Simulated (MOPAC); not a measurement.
# C3H9NSi (SMILES NC/C=C/[SiH3]): a first try and a second

Wanted: energy and gradient of C3H9NSi, PM7 (COSMO ethanol).

The results are computed with MOPAC 23.2.5.

7 further runs of the same task are left out: 7 set aside as unsound or not needed.

### 1 The molecule

C3H9NSi has 14 atoms, charge 0, and is taken as a singlet. SMILES: `NC/C=C/[SiH3]`. The coordinates come from a GFN2-xTB relaxation. This is one conformer, not always the lowest.

Bond lengths: N1–C2 1.457 Å, C2–C3 1.498 Å, C3–C4 1.326 Å, C4–Si5 1.877 Å, N1–H6 1.015 Å, N1–H7 1.014 Å, C2–H8 1.098 Å, C2–H9 1.104 Å, C3–H10 1.081 Å, C4–H11 1.086 Å, Si5–H12 1.463 Å, Si5–H13 1.467 Å, Si5–H14 1.467 Å. Some angles: N1–C2–C3 109.9°, C2–C3–C4 125.2°, C3–C4–Si5 125.1°, N1–C2–H8 107.0°, N1–C2–H9 113.7°, C3–C2–H8 108.7°, C3–C2–H9 109.8°, C2–N1–H6 110.1°, C2–N1–H7 110.5°, C2–C3–H10 113.9°.

### 2 Try one

The input, c3h9nsi.mop:

```
pm7 gradients eps=24.9 itry=53 am1 1scf aux(precision=6) threads=1
C3H9NSi, PM7
NC/C=C/[SiH3]
N     0.000000  0    0.000000  0    0.000000  0   0   0   0
C     1.457196  1    0.000000  0    0.000000  0   1   0   0
C     1.498417  1  109.853870  1    0.000000  0   2   1   0
C     1.326063  1  125.215280  1  139.291650  1   3   2   1
Si    1.876917  1  125.107840  1  179.175310  1   4   3   2
H     1.014895  1  110.080910  1  -62.506820  1   1   2   3
H     1.014076  1  107.909840  1  120.687480  1   1   6   2
H     1.097505  1  106.980940  1   60.567100  1   2   1   7
H     1.104214  1  107.641790  1  122.602290  1   2   8   1
H     1.080947  1  120.891190  1   -1.037890  1   3   4   5
H     1.085957  1  117.763660  1  179.863250  1   4   3  10
H     1.462574  1  109.822850  1 -175.865410  1   5   4  11
H     1.466962  1  109.927740  1 -119.819260  1   5  12   4
H     1.466531  1  110.013930  1 -119.801390  1   5  12  13
```

Run with:

```sh
$ mopac c3h9nsi.mop
```

c3h9nsi.out:

```text
MOPAC v23.2.5
AM1 CALCULATION RESULTS

 *  AM1        - The AM1 Hamiltonian to be used
 *  PM7        - The PM7 Hamiltonian to be used
 *  EPS=24.9   - USE COSMO IMPLICIT SOLVATION MODEL
 *  1SCF       - DO 1 SCF AND THEN STOP
 *  THREADS=1  - MULTI-THREADING NOT USED
 *  ITRY=      - DO A MAXIMUM OF    53 ITERATIONS FOR SCF
 *  AUX        - OUTPUT AUXILIARY INFORMATION
 *  GRADIENTS  - ALL GRADIENTS TO BE PRINTED

           ONLY ONE OF MNDO, MNDOD, AM1, PM3, RM1, PM6, PM7, PM8, AND INDO ALLOWED

          IMPOSSIBLE OPTION REQUESTED
 *
 *  Errors detected in keywords.  Job stopped here to avoid wasting time.
 *

 *                                                                            *
 *     Error and normal termination messages reported in this calculation     *
 *                                                                            *
 * IMPOSSIBLE OPTION REQUESTED                                                *
 * JOB ENDED NORMALLY                                                         *
 *                                                                            *

 TOTAL JOB TIME:             0.00 SECONDS

 == MOPAC DONE ==
```

Run time: 0.02 s. Hardware: 1 thread of Arm Neoverse N1, shared host.

### 3 Diagnosis

The input was rejected.

The log says `IMPOSSIBLE OPTION REQUESTED`. The fault: the input asks for two things that clash.

### 4 Try two

The input, input.mop:

```
PM7 1SCF GRADIENTS EPS=24.9 AUX(PRECISION=6) T=10M THREADS=1
C3H9NSi
NC/C=C/[SiH3]
N
C 1 r2
C 2 r3 1 a3
C 3 r4 2 a4 1 d4
Si 4 r5 3 a5 2 d5
H 1 r6 2 a6 3 d6
H 1 r7 6 a7 2 d7
H 2 r8 1 a8 7 d8
H 2 r9 8 a9 1 d9
H 3 r10 4 a10 5 d10
H 4 r11 3 a11 10 d11
H 5 r12 4 a12 11 d12
H 5 r13 12 a13 4 d13
H 5 r14 12 a14 13 d14

r2 1.457196
r3 1.498417
a3 109.853870
r4 1.326063
a4 125.215280
d4 139.291650
r5 1.876917
a5 125.107840
d5 179.175310
r6 1.014895
a6 110.080910
d6 -62.506820
r7 1.014076
a7 107.909840
d7 120.687480
r8 1.097505
a8 106.980940
d8 60.567100
r9 1.104214
a9 107.641790
d9 122.602290
r10 1.080947
a10 120.891190
d10 -1.037890
r11 1.085957
a11 117.763660
d11 179.863250
r12 1.462574
a12 109.822850
d12 -175.865410
r13 1.466962
a13 109.927740
d13 -119.819260
r14 1.466531
a14 110.013930
d14 -119.801390
```

Run with:

```sh
$ mopac input.mop
```

input.out, cut to the lines that bear on the results:

```text
MOPAC v23.2.5
PM7 CALCULATION RESULTS
[...]
           Empirical Formula: C3 H9 N Si  =    14 atoms
      MOLECULAR POINT GROUP   :   C1
[...]
     SCF FIELD WAS ACHIEVED
[...]
          FINAL HEAT OF FORMATION =         11.52946 KCAL/MOL =      48.23924 KJ/MOL
          VAN DER WAALS AREA      =        146.47 SQUARE ANGSTROMS
          DIELECTRIC ENERGY       =         -0.28509 EV
          COSMO AREA              =        146.47 SQUARE ANGSTROMS
          COSMO VOLUME            =        136.97 CUBIC ANGSTROMS
          GRADIENT NORM           =         59.16879          =       15.81352 PER ATOM
          IONIZATION POTENTIAL    =          9.902843 EV
          HOMO LUMO ENERGIES (EV) =         -9.903  0.692
          NO. OF FILLED LEVELS    =         15
          MOLECULAR WEIGHT        =         87.1963         POINT GROUP:  C1
[...]
                             CARTESIAN COORDINATES
   1    N        0.000000000     0.000000000     0.000000000
   2    C        1.457196000     0.000000000     0.000000000
   3    C        1.966091970     1.409353894     0.000000000
[...]
              NET ATOMIC CHARGES AND DIPOLE CONTRIBUTIONS
  ATOM NO.   TYPE          CHARGE      No. of ELECS.   s-Pop       p-Pop       d-Pop
    1          N          -0.676609        5.6766     1.65012     4.02649
    2          C          -0.142417        4.1424     1.05537     3.08704
    3          C          -0.094565        4.0946     1.09168     3.00289
    4          C          -0.396320        4.3963     1.11130     3.28502
    5         Si           0.055020        3.9450     0.91008     2.90327     0.13163
    6          H           0.265941        0.7341     0.73406
    7          H           0.271820        0.7282     0.72818
    8          H           0.161860        0.8381     0.83814
    9          H           0.138946        0.8611     0.86105
   10          H           0.152411        0.8476     0.84759
   11          H           0.166317        0.8337     0.83368
   12          H           0.031431        0.9686     0.96857
[...]
 DIPOLE           X         Y         Z       TOTAL
 POINT-CHG.     0.753    -0.308     0.650     1.041
 HYBRID        -0.305    -1.312     0.834     1.584
 SUM            0.448    -1.619     1.485     2.242
[...]
 * JOB ENDED NORMALLY *
[...]
```

Run time: 0.07 s. Hardware: 1 thread of Arm Neoverse N1, shared host.

### 5 Results

At PM7 (COSMO ethanol):

| quantity | value |
| --- | --- |
| dipole moment | 2.24 D |
| HOMO energy | -9.90 eV |
| LUMO energy | 0.69 eV |
| HOMO–LUMO gap | 10.60 eV |
| heat of formation | 11.5 kcal/mol |
